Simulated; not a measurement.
# SnGeTe2: from a guess to a relaxed structure

Aim: relax a trial structure of SnGeTe2 and see where it ends.

Method: DFT PBE, scalar-relativistic, plane waves, PAW.

**1. The starting structure**

Symmetry: Pmn2_1, No. 31, orthorhombic system. Conventional cell: a = 4.075 Å, b = 11.960 Å, c = 4.780 Å, α = 90.00°, β = 90.00°, γ = 90.00°. Around Sn (site symmetry m) lie 3 Te at 2.72 to 2.75 Å. Ge (site symmetry m) is surrounded by 3 Te at 2.72 to 2.75 Å. Te (site symmetry m) has 3 Ge at 2.72 to 2.75 Å as nearest neighbours. Around Te (site symmetry m) lie 3 Sn at 2.72 to 2.75 Å.

As a file:

```
CELL_PARAMETERS angstrom
4.07476 0.00000 0.00000
0.00000 11.96038 0.00000
0.00000 0.00000 4.78050
ATOMIC_POSITIONS crystal
Sn 0.00000 0.61766 0.11278
Sn 0.50000 0.38234 0.61278
Ge 0.00000 0.11766 0.38722
Ge 0.50000 0.88234 0.88722
Te 0.00000 0.89462 0.50222
Te 0.00000 0.39462 0.99778
Te 0.50000 0.60538 0.49778
Te 0.50000 0.10538 0.00222
```

The start is an ordering of an alloy on its end members' structure types: elements ordered on the sites of the GeTe type, Ge/Sn on Ge (Pmn2_1, No. 31).

**2. Probe: one point on a coarse mesh**

input.yaml

```yaml
crystal:
  lattice:
    - [4.07475573, 0.0, 0.0]
    - [0.0, 11.96038419, 0.0]
    - [0.0, 0.0, 4.78049643]
  atoms:
    - { symbol: Sn, position: [0.0, 0.61765838, 0.11278039] }
    - { symbol: Sn, position: [0.5, 0.38234162, 0.61278039] }
    - { symbol: Ge, position: [0.0, 0.11765838, 0.38721961] }
    - { symbol: Ge, position: [0.5, 0.88234162, 0.88721961] }
    - { symbol: Te, position: [0.0, 0.8946231, 0.50221795] }
    - { symbol: Te, position: [0.0, 0.3946231, 0.99778205] }
    - { symbol: Te, position: [0.5, 0.6053769, 0.49778205] }
    - { symbol: Te, position: [0.5, 0.1053769, 0.00221795] }
basis:
  ecutwfc: 420
kpoints:
  mp_grid: { grid: [4, 2, 4] }
hamiltonian:
  xc: pbe
scf:
  occupations: { method: gaussian, width: 0.1 }
  lower_state_search: "off"
output:
  forces: true
  stress: true
  eigenvalues: true
```

Command:

```bash
> dft run input.yaml --threads 1 --pin off --max-ram 2560MiB --backend cpu --events-out ev --progress --plain --runs-dir out
```

Further runs follow: coarse relaxation; full relaxation; second relaxation, mesh chosen anew.

Before running it: what results should come out? Wanted: conventional cell; volume; energy over the elements, grey Sn; gap on the mesh.

The runs gave:

```
                              quantity                                                                       value
symmetry at the end (tolerance 0.02 Å)                                                 space group Pmn2_1 (No. 31)
                     conventional cell  a = 4.356 Å, b = 12.210 Å, c = 4.717 Å, α = 90.00°, β = 90.00°, γ = 90.00°
                                volume                                                               31.36 Å³/atom
     energy over the elements, grey Sn                                                               -0.15 eV/atom
                       gap on the mesh                                                                     0.23 eV
```

What this shows: The space group Pmn2_1 (No. 31) is kept, and the volume per atom grows by 7.7 % from the first guess. A negative formation energy is needed for stability but isn't enough; other structures and compounds were not set against it here. No finished test with a distortion of lower symmetry is shown, so the end may be a saddle point. These runs have no spin-orbit coupling; with Te it would split and shift bands. Layers here are held mostly by dispersion, which this level lacks, so their spacing and the stiffness across them are unreliable there.

Wall times with 8 atoms in the input, where recorded: PBE single point, 13 s; PBE cell relaxation (3 runs), 97 s to 4.5 min each. They ran on one thread of Intel Xeon Platinum 8488C (Sapphire Rapids). This isn't a like-for-like benchmark. The hosts were shared with other jobs. The program was a development build.
